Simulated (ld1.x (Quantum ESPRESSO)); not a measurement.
**A PAW potential for Pm, from input to tests**

Task: generate the file, and judge it by its errors in other configurations, its logarithmic derivatives, its ghosts and its cutoff.

The numbers are computed with ld1.x (Quantum ESPRESSO) 7.5 (PBE, scalar-relativistic, spin-unpolarised reference atom).

### Step 1. The design

The settings as typed:

```
element                 : promethium (Pm, Z = 61)
type                    : PAW
frozen core             : [Kr] 4d10
valence charge          : 15
reference configuration : 4f5 5s2 5p6 5d0 6s2 6p0
partial waves           : 5s (bound): rcut 2.25, rcutus 2.65 bohr; 6s (bound): rcut 2.25, rcutus 2.65 bohr; 5p (bound): rcut 2.50, rcutus 2.75 bohr; 6p (bound, empty): rcut 2.50, rcutus 2.75 bohr; 5d (bound, empty): rcut 2.25, rcutus 2.70 bohr; 5d channel at 0.25 Ry: rcut 2.25, rcutus 2.70 bohr; 4f (bound): rcut 0.90, rcutus 1.20 bohr; 4f channel at 2.3 Ry: rcut 0.90, rcutus 1.20 bohr
local potential         : all-electron potential smoothed inside 1.35 bohr (lloc = -1)
core correction         : not asked for
augmentation charge     : GAUSS, radius 0.90 bohr
```

### Step 2. Generating the potential

The input, Pm.in:

```
 &input
   title='Pm', zed=61., rel=1, dft='PBE', iswitch=3,
   config='[Xe] 4f5 5d0 6s2 6p0',
   nld=4, rlderiv=3.00, eminld=-5.0, emaxld=5.0, deld=0.02
 /
 &inputp
   pseudotype=3, lpaw=.true., tm=.true., lloc=-1, rcloc=1.35,
   nlcc=.false.,
   which_augfun='GAUSS', rmatch_augfun=0.90,
   file_pseudopw='Pm.UPF', file_wfcaegen='ae.wfc', file_wfcncgen='nc.wfc', file_beta='beta', file_chi='chi', file_wfcusgen='us.wfc'
 /
8
5S  1  0   2.00   0.00  2.25  2.65  0.0
6S  2  0   2.00   0.00  2.25  2.65  0.0
5P  2  1   6.00   0.00  2.50  2.75  0.0
6P  3  1   0.00   0.00  2.50  2.75  0.0
5D  3  2   0.00   0.00  2.25  2.70  0.0
5D  3  2   0.00   0.25  2.25  2.70  0.0
4F  4  3   5.00   0.00  0.90  1.20  0.0
4F  4  3   0.00   2.30  0.90  1.20  0.0
 &test
   configts(1)='4f5 5s2 5p6 5d0 6s2 6p0'
 /
```

Command:

```console
$ ld1.x < Pm.in > Pm.out
```

The output, Pm.out (without the banner and most projector matrices):

```text
     Program LD1 v.7.5
     --------------------------- All-electron run ----------------------------

     Pm
     scalar relativistic calculation

     atomic number is 61.00
     dft =PBE   lsd =0 sic =0 latt =0  beta=0.20 tr2=1.0E-14
     Exchange-correlation= PBE
                           (   1   4   3   4   0   0   0)
     mesh =1259 r(mesh) = 100.89962 a.u. xmin = -7.00 dx = 0.01250
     1 Ry =  13.60569312 eV, c = 137.03599908

     n l     nl                  e(Ry)          e(Ha)          e(eV)
     1 0     1S 1( 2.00)     -3309.2406     -1654.6203    -45024.5119
     2 0     2S 1( 2.00)      -538.0379      -269.0189     -7320.3782
     2 1     2P 1( 6.00)      -480.4554      -240.2277     -6536.9290
     3 0     3S 1( 2.00)      -117.3281       -58.6640     -1596.3299
     3 1     3P 1( 6.00)       -99.2502       -49.6251     -1350.3677
     4 0     4S 1( 2.00)       -23.3280       -11.6640      -317.3940
     4 1     4P 1( 6.00)       -17.3969        -8.6985      -236.6970
     3 2     3D 1(10.00)       -74.4846       -37.2423     -1013.4152
     5 0     5S 1( 2.00)        -3.0775        -1.5388       -41.8717
     5 1     5P 1( 6.00)        -1.6663        -0.8331       -22.6710
     4 2     4D 1(10.00)        -9.0225        -4.5113      -122.7576
     4 3     4F 1( 5.00)        -0.1582        -0.0791        -2.1523
     5 2     5D 1( 0.00)        -0.1325        -0.0662        -1.8027
     6 0     6S 1( 2.00)        -0.2603        -0.1302        -3.5419
     6 1     6P 1( 0.00)        -0.0897        -0.0448        -1.2198

     final scf error:  5.3E-15 reached in  32 iterations

     Etot =  -20041.139296 Ry,  -10020.569648 Ha, -272673.591103 eV

     Ekin =   21377.325812 Ry,   10688.662906 Ha,  290853.334783 eV
     Encl =  -48731.525912 Ry,  -24365.762956 Ha, -663026.186974 eV
     Eh   =    7770.315099 Ry,    3885.157549 Ha,  105720.522701 eV
     Exc  =    -457.254295 Ry,    -228.627147 Ha,   -6221.261614 eV

     normalization and overlap integrals

     s(1S/1S) =  1.000000  <r> =   0.0232  <r2> =    0.0007  r(max) =   0.0148
     s(2S/2S) =  1.000000  <r> =   0.0990  <r2> =    0.0116  r(max) =   0.0843
     s(2P/2P) =  1.000000  <r> =   0.0871  <r2> =    0.0093  r(max) =   0.0673
     s(3S/3S) =  1.000000  <r> =   0.2605  <r2> =    0.0775  r(max) =   0.2379
     s(3P/3P) =  1.000000  <r> =   0.2588  <r2> =    0.0776  r(max) =   0.2350
     s(4S/4S) =  1.000000  <r> =   0.5929  <r2> =    0.3966  r(max) =   0.5497
     s(4P/4P) =  1.000000  <r> =   0.6278  <r2> =    0.4481  r(max) =   0.5779
     s(3D/3D) =  1.000000  <r> =   0.2362  <r2> =    0.0657  r(max) =   0.1924
     s(5S/5S) =  1.000000  <r> =   1.4405  <r2> =    2.3351  r(max) =   1.2861
     s(5P/5P) =  1.000000  <r> =   1.6938  <r2> =    3.2647  r(max) =   1.4574
     s(4D/4D) =  1.000000  <r> =   0.6882  <r2> =    0.5498  r(max) =   0.6000
     s(4F/4F) =  1.000000  <r> =   1.0687  <r2> =    1.6306  r(max) =   0.6387
     s(5D/5D) =  1.000000  <r> =   3.3295  <r2> =   13.9176  r(max) =   2.2015
     s(6S/6S) =  1.000000  <r> =   4.3769  <r2> =   21.7639  r(max) =   3.7215
     s(6P/6P) =  1.000000  <r> =   6.1009  <r2> =   42.8032  r(max) =   5.0235

     ------------------------ End of All-electron run ------------------------

     --------------------- Generating PAW atomic setup --------------------

      Generating local potential from pseudized AE potential:
      Matching radius rcloc =   1.3500

      Local pseudo, rcloc= 1.335 Estimated cut-off energy=    13.87 Ry

      Computing core charge for PAW:

       r > 0.94 : true rho core
       r < 0.94 : rho core = a sin(br)/r    a=  27.26  b=   2.84

      Integrated core pseudo-charge :  11.75
      Wfc-us  5S rcutus= 2.622  Estimated cut-off energy=     8.28 Ry
      Wfc-us  6S rcutus= 2.622  Estimated cut-off energy=    16.85 Ry
      Wfc-us  5P rcutus= 2.757  Estimated cut-off energy=    11.29 Ry
      Wfc-us  6P rcutus= 2.757  Estimated cut-off energy=    20.94 Ry
      Wfc-us  5D rcutus= 2.689  Estimated cut-off energy=    15.57 Ry
      Wfc-us  5D rcutus= 2.689  Estimated cut-off energy=    16.73 Ry
      Wfc-us  4F rcutus= 1.208  Estimated cut-off energy=   107.42 Ry
      Wfc-us  4F rcutus= 1.208  Estimated cut-off energy=   148.09 Ry

     Required augmentation: GAUSS   radius:    0.900000
     Message from routine us2paw:
     GAUSS augmentation functions are ususally harder than BESSEL; use BESSEL instead unless you have discontinuity in local potential

     Estimated PAW energy = -568.886061 Ryd

     The PAW screened D coefficients
     7.91482     6.71508     0.00000     0.00000     0.00000     0.00000
     0.00000     0.00000
     6.71508     4.85580     0.00000     0.00000     0.00000     0.00000
     0.00000     0.00000
     0.00000     0.00000     1.08636     1.29681     0.00000     0.00000
     0.00000     0.00000
     0.00000     0.00000     1.29681     0.79903     0.00000     0.00000
     0.00000     0.00000
     0.00000     0.00000     0.00000     0.00000     0.21037     0.18383
     0.00000     0.00000
     0.00000     0.00000     0.00000     0.00000     0.18383     0.16256
     0.00000     0.00000
     0.00000     0.00000     0.00000     0.00000     0.00000     0.00000
    -2.85676    -1.68024
     0.00000     0.00000     0.00000     0.00000     0.00000     0.00000
    -1.68024    -1.04002

     The PAW descreened D coefficients (US)
     1.98532    -5.18618     0.00000     0.00000     0.00000     0.00000
     0.00000     0.00000
    -5.18618    -4.56674     0.00000     0.00000     0.00000     0.00000
     0.00000     0.00000
     0.00000     0.00000     6.66246    -3.05159     0.00000     0.00000
     0.00000     0.00000
     0.00000     0.00000    -3.05159    -2.89289     0.00000     0.00000
     0.00000     0.00000
     0.00000     0.00000     0.00000     0.00000     0.58760     0.61371
     0.00000     0.00000
     0.00000     0.00000     0.00000     0.00000     0.61371     0.61645
     0.00000     0.00000
     0.00000     0.00000     0.00000     0.00000     0.00000     0.00000
     8.10265     5.69481
     0.00000     0.00000     0.00000     0.00000     0.00000     0.00000
     5.69481     4.05547

     ------------------- End of pseudopotential generation -------------------

     [... the all-electron block is printed once more ...]


     Computing logarithmic derivative in   2.99037
     Computing logarithmic derivative in   2.99037
     Computing the partial wave expansion
     R is outside the sphere for l=    0 j= 0.00
     R is outside the sphere for l=    0 j= 0.00
     R is outside the sphere for l=    1 j= 0.00
     R is outside the sphere for l=    1 j= 0.00
     R is outside the sphere for l=    2 j= 0.00
     R is outside the sphere for l=    2 j= 0.00
     R is outside the sphere for l=    3 j= 0.00
     R is outside the sphere for l=    3 j= 0.00

     ---------------------- Testing the pseudopotential ----------------------

     Pm
     scalar relativistic calculation

     atomic number is 61.00   valence charge is 15.00
     dft = SLA  PW   PBX  PBC   lsd =0 sic =0 latt =0  beta=0.20 tr2=1.0E-14
     mesh =1259 r(mesh) = 100.89962 xmin = -7.00 dx = 0.01250

     n l     nl             e AE (Ry)        e PS (Ry)    De AE-PS (Ry)
     4 3     4F   1( 5.00)       -0.15819       -0.15820        0.00001
     1 0     5S   1( 2.00)       -3.07751       -3.07755        0.00004
     2 1     5P   1( 6.00)       -1.66629       -1.66632        0.00004
     3 2     5D   1( 0.00)       -0.13249       -0.13253        0.00003
     2 0     6S   1( 2.00)       -0.26032       -0.26035        0.00003
     3 1     6P   1( 0.00)       -0.08965       -0.08968        0.00003

     eps = 1.9E-16  iter = 18

     Etot =  -20041.139296 Ry,  -10020.569648 Ha, -272673.591103 eV
     Etotps =  -568.886018 Ry,    -284.443009 Ha,   -7740.088588 eV

     Ekin =     265.852280 Ry,     132.926140 Ha,    3617.104540 eV
     Encl =    -500.980508 Ry,    -250.490254 Ha,   -6816.187052 eV
     Ehrt =     123.496592 Ry,      61.748296 Ha,    1680.256729 eV
     Ecxc =    -457.254382 Ry,    -228.627191 Ha,   -6221.262805 eV

     ---------------------- End of pseudopotential test ----------------------
```

It took 2.5 s on 1 thread of Neoverse-V2, shared host. This counts the later configuration tests of the new file too.

All-electron and pseudo partial waves u(r) = r·R(r), from the program's wave files:

```tsv
r (bohr)	4f AE	4f PS	6p AE	6p PS
0.138	0.1275	0.0032	0.0462	0.0148
0.275	0.5104	0.0440	0.0191	0.0564
0.413	0.8211	0.1779	-0.0878	0.1192
0.550	0.9606	0.4055	-0.0946	0.1930
0.688	0.9747	0.6508	-0.0300	0.2679
0.825	0.9233	0.8055	0.0506	0.3323
0.963	0.8452	0.8277	0.1179	0.3783
1.100	0.7617	0.7621	0.1607	0.3994
1.238	0.6806	0.6806	0.1794	0.3938
1.375	0.6063	0.6063	0.1774	0.3632
1.513	0.5387	0.5387	0.1596	0.3119
1.650	0.4789	0.4789	0.1306	0.2473
1.788	0.4256	0.4256	0.0939	0.1757
1.925	0.3790	0.3790	0.0532	0.1047
2.062	0.3381	0.3381	0.0105	0.0386
2.200	0.3019	0.3019	-0.0329	-0.0204
2.338	0.2703	0.2703	-0.0755	-0.0714
2.475	0.2428	0.2428	-0.1161	-0.1154
2.613	0.2185	0.2185	-0.1550	-0.1550
2.750	0.1974	0.1974	-0.1913	-0.1913
2.888	0.1786	0.1786	-0.2252	-0.2252
3.025	0.1622	0.1622	-0.2563	-0.2563
3.162	0.1477	0.1477	-0.2848	-0.2848
3.300	0.1348	0.1348	-0.3110	-0.3110
3.438	0.1234	0.1234	-0.3347	-0.3347
3.575	0.1132	0.1132	-0.3558	-0.3558
```

### Step 3. Transferability test

The input, Pm.test.in:

```
 &input
   title='Pm', zed=61., rel=1, dft='PBE', iswitch=2,
   config='[Xe] 4f5 5d0 6s2 6p0'
 /
 &test
   file_pseudo='Pm.UPF', nconf=8,
   configts(1)='4f5 5s2 5p6 5d0 6s2 6p0',
   configts(2)='4f5 5s2 5p6 5d0 6s1 6p0',
   configts(3)='4f5 5s2 5p6 5d0 6s0 6p0',
   configts(4)='4f4 5s2 5p6 5d0 6s0 6p0',
   configts(5)='4f5 5s2 5p6 5d0.5 6s1.5 6p0',
   configts(6)='4f5 5s2 5p6 5d0 6s0 6p1',
   configts(7)='4f5 5s2 5p5 5d0 6s2 6p0',
   configts(8)='4f5 5s2 5p6 5d1 6s0 6p0'
 /
```

Command:

```console
$ ld1.x < Pm.test.in > Pm.test.out
```

Pm.test.out, the pseudopotential blocks, each with the warnings that came before it:

```text
     ---------------------- Testing the pseudopotential ----------------------

     Pm
     scalar relativistic calculation

     atomic number is 61.00   valence charge is 15.00
     dft =SLA  PW   PBX  PBC   lsd =0 sic =0 latt =0  beta=0.20 tr2=1.0E-14
     mesh =1259 r(mesh) = 100.89962 xmin = -7.00 dx = 0.01250

     n l     nl             e AE (Ry)        e PS (Ry)    De AE-PS (Ry)
     4 3     4F   1( 5.00)       -0.15819       -0.15820        0.00001
     1 0     5S   1( 2.00)       -3.07751       -3.07755        0.00004
     2 1     5P   1( 6.00)       -1.66629       -1.66632        0.00004
     3 2     5D   1( 0.00)       -0.13249       -0.13253        0.00003
     2 0     6S   1( 2.00)       -0.26032       -0.26035        0.00003
     3 1     6P   1( 0.00)       -0.08965       -0.08968        0.00003

     eps = 5.0E-15  iter = 18

     Etot =  -20041.139296 Ry,  -10020.569648 Ha, -272673.591103 eV
     Etotps =  -568.886018 Ry,    -284.443009 Ha,   -7740.088588 eV

     Ekin =     265.852280 Ry,     132.926140 Ha,    3617.104534 eV
     Encl =    -500.980508 Ry,    -250.490254 Ha,   -6816.187047 eV
     Ehrt =     123.496592 Ry,      61.748296 Ha,    1680.256729 eV
     Ecxc =    -457.254382 Ry,    -228.627191 Ha,   -6221.262804 eV

     ---------------------- End of pseudopotential test ----------------------

     ---------------------- Testing the pseudopotential ----------------------

     Pm
     [...]
     n l     nl             e AE (Ry)        e PS (Ry)    De AE-PS (Ry)
     4 3     4F   1( 5.00)       -0.59916       -0.59309       -0.00608  !
     1 0     5S   1( 2.00)       -3.52342       -3.52332       -0.00011
     2 1     5P   1( 6.00)       -2.11112       -2.10970       -0.00142
     3 2     5D   1( 0.00)       -0.53395       -0.53372       -0.00024
     2 0     6S   1( 1.00)       -0.61079       -0.61263        0.00184
     3 1     6P   1( 0.00)       -0.38764       -0.38938        0.00173

     eps = 6.8E-16  iter = 27

     Etot =  -20040.707645 Ry,  -10020.353822 Ha, -272667.718180 eV
     Etotps =  -568.453451 Ry,    -284.226725 Ha,   -7734.203204 eV
     dEtot_ae =       0.431652 Ry
     dEtot_ps =       0.432568 Ry,   Delta E=      -0.000916 Ry

     [...]
     ---------------------- End of pseudopotential test ----------------------

     ---------------------- Testing the pseudopotential ----------------------

     Pm
     [...]
     n l     nl             e AE (Ry)        e PS (Ry)    De AE-PS (Ry)
     4 3     4F   1( 5.00)       -1.11651       -1.10695       -0.00956  !
     1 0     5S   1( 2.00)       -4.04600       -4.04758        0.00158
     2 1     5P   1( 6.00)       -2.62929       -2.62912       -0.00017
     3 2     5D   1( 0.00)       -0.99993       -1.00047        0.00054
     2 0     6S   1( 0.00)       -0.99884       -1.00001        0.00117
     3 1     6P   1( 0.00)       -0.71435       -0.72605        0.01170  !

     eps = 6.2E-16  iter = 25

     Etot =  -20039.903542 Ry,  -10019.951771 Ha, -272656.777802 eV
     Etotps =  -567.646534 Ry,    -283.823267 Ha,   -7723.224539 eV
     dEtot_ae =       1.235755 Ry
     dEtot_ps =       1.239485 Ry,   Delta E=      -0.003730 Ry

     [...]
     ---------------------- End of pseudopotential test ----------------------

     BEWARE! Errors in PS-KS equations
     Warning: n=1, l=0 expected 0 nodes, found 1
     Warning: n=2, l=0 expected 1 nodes, found 2
     Warning: n=2, l=1 expected 0 nodes, found 1
     ---------------------- Testing the pseudopotential ----------------------

     Pm
     [...]
     n l     nl             e AE (Ry)        e PS (Ry)    De AE-PS (Ry)
     4 3     4F   1( 4.00)       -2.32653       -0.99491       -1.33161  !
     1 0     5S   1( 2.00)       -5.09144       -6.53190        1.44046  !
     2 1     5P   1( 6.00)       -3.60435       -3.60435        0.00000
     3 2     5D   1( 0.00)       -1.78589       -1.78589        0.00000
     2 0     6S   1( 0.00)       -1.59068       -1.59068        0.00000
     3 1     6P   1( 0.00)       -1.22427       -1.22427        0.00000

     eps = 3.4E-16  iter = 13

     Etot =  -20038.198647 Ry,  -10019.099323 Ha, -272633.581524 eV
     Etotps =  -469.540671 Ry,    -234.770336 Ha,   -6388.426283 eV
     dEtot_ae =       2.940650 Ry
     dEtot_ps =      99.345347 Ry,   Delta E=     -96.404697 Ry

     [...]
     ---------------------- End of pseudopotential test ----------------------

     ---------------------- Testing the pseudopotential ----------------------

     Pm
     [...]
     n l     nl             e AE (Ry)        e PS (Ry)    De AE-PS (Ry)
     4 3     4F   1( 5.00)       -0.11469       -0.11571        0.00102
     1 0     5S   1( 2.00)       -3.03023       -3.03204        0.00181
     2 1     5P   1( 6.00)       -1.62216       -1.62264        0.00048
     3 2     5D   1( 0.50)       -0.10721       -0.10715       -0.00006
     2 0     6S   1( 1.50)       -0.24412       -0.24474        0.00062
     3 1     6P   1( 0.00)       -0.08184       -0.08195        0.00011

     eps = 1.4E-15  iter = 24

     Etot =  -20041.073058 Ry,  -10020.536529 Ha, -272672.689877 eV
     Etotps =  -568.819547 Ry,    -284.409774 Ha,   -7739.184201 eV
     dEtot_ae =       0.066239 Ry
     dEtot_ps =       0.066471 Ry,   Delta E=      -0.000232 Ry

     [...]
     ---------------------- End of pseudopotential test ----------------------

     ---------------------- Testing the pseudopotential ----------------------

     Pm
     [...]
     n l     nl             e AE (Ry)        e PS (Ry)    De AE-PS (Ry)
     4 3     4F   1( 5.00)       -0.68505       -0.67652       -0.00853  !
     1 0     5S   1( 2.00)       -3.61233       -3.60659       -0.00574  !
     2 1     5P   1( 6.00)       -2.19796       -2.19135       -0.00661  !
     3 2     5D   1( 0.00)       -0.60081       -0.59657       -0.00424
     2 0     6S   1( 0.00)       -0.66019       -0.65765       -0.00253
     3 1     6P   1( 1.00)       -0.43491       -0.43549        0.00058

     eps = 7.4E-15  iter = 25

     Etot =  -20040.483290 Ry,  -10020.241645 Ha, -272664.665682 eV
     Etotps =  -568.230233 Ry,    -284.115117 Ha,   -7731.166178 eV
     dEtot_ae =       0.656006 Ry
     dEtot_ps =       0.655785 Ry,   Delta E=       0.000221 Ry

     [...]
     ---------------------- End of pseudopotential test ----------------------
```

3 tests gave no usable energy difference (4f4 5s2 5p6 5d0 6s0 6p0; 4f5 5s2 5p5 5d0 6s2 6p0; 4f5 5s2 5p6 5d1 6s0 6p0); the test run stopped with "negative rho".

The tests as a table, with energies relative to 4f5 5s2 5p6 5d0 6s2 6p0.

| valence configuration | charge | ΔE all-electron (eV) | error AE − PS (meV) |
| --- | --- | --- | --- |
| 4f5 5s2 5p6 5d0 6s1 6p0 | +1 | 5.873 | -12 |
| 4f5 5s2 5p6 5d0 6s0 6p0 | +2 | 16.813 | -51 |
| 4f5 5s2 5p6 5d0.5 6s1.5 6p0 | 0 | 0.901 | -3.2 |
| 4f5 5s2 5p6 5d0 6s0 6p1 | +1 | 8.925 | +3.0 |

### Step 4. Does it scatter like the atom?

Taken from the files of the generation run. The phase is arctan(r·u′/u) with u = r·R, unwrapped, with energies in Ry. A pole is an energy at which the radial function vanishes at the test radius. The pseudo phase is shifted by a multiple of π to meet the all-electron one at the reference energy. Levels narrower than the energy grid can be missing from the poles. Left out: s, p, where the overlap operator is not positive , so their phases aren't trusted. The last column is the largest difference on the grid between −1 and +1 Ry.

```tsv
channel	radius (bohr)	reference (Ry)	poles AE	poles PS	window around the reference with phases within 0.05 rad (Ry)	largest difference near zero (rad)
d	2.99	-0.13	0.72	0.72, 4.69	below 2.4	0.000
f	2.99	-0.16	-0.11, 3.41	-0.11, 3.41	the whole range	0.000
```

Phases (rad) along the scan:

```tsv
E (Ry)	d AE	d PS	f AE	f PS
-5.00	1.418	1.418	1.429	1.429
-4.48	1.409	1.408	1.422	1.422
-3.96	1.397	1.397	1.414	1.414
-3.44	1.384	1.383	1.404	1.404
-2.92	1.365	1.365	1.393	1.393
-2.40	1.341	1.341	1.378	1.378
-1.88	1.304	1.303	1.358	1.358
-1.36	1.239	1.239	1.331	1.331
-0.84	1.088	1.088	1.286	1.286
-0.32	0.325	0.325	1.100	1.100
0.20	-1.288	-1.288	-1.870	-1.870
0.72	-1.571	-1.571	-2.057	-2.057
1.24	-1.691	-1.692	-2.533	-2.533
1.76	-1.799	-1.804	-3.856	-3.855
2.28	-1.972	-2.000	-4.426	-4.426
2.80	-2.477	-2.744	-4.606	-4.606
3.32	-3.835	-4.179	-4.699	-4.699
3.84	-4.364	-4.522	-4.768	-4.768
4.36	-4.529	-4.654	-4.837	-4.837
4.88	-4.609	-4.745	-4.934	-4.933
```

### Step 5. Plane-wave convergence, by spherical Bessel functions

A separate test, outside the generator: the pseudo-atom's Hamiltonian at the reference potential is diagonalised in spherical Bessel functions j_l(qr) that vanish at 20 bohr, with q² up to the cutoff.

No cutoffs are read. The overlap operator is not positive in s, p (lowest eigenvalue -0.394), so the test is not defined there. The ghost test is not conclusive.

### Step 6. What came out

| quantity | value |
| --- | --- |
| cutoffs | not determined |
| bound ghosts | not determined |
| largest test error (AE − PS) | -51 meV, for 4f5 5s2 5p6 5d0 6s0 6p0 (3 tests unsolved) |
| largest phase difference near zero energy, channels read | 0.000 rad |
| lowest eigenvalue of the overlap (Bessel basis) | -0.394 (p) |

The overlap operator is not positive definite in s, p, so a plane-wave run would break down once the basis is large enough. By total energies transferability is fair where solved: the largest error is 51 meV on 16.8 eV, for 4f5 5s2 5p6 5d0 6s0 6p0. The test run broke off, so later configurations gave nothing; the verdict rests on few tests. No cutoffs are read. Ghosts could not be judged. Near zero energy the phases of the channels with partial waves that could be evaluated agree within 0.001 rad. All of this concerns the isolated atom, not yet a solid.
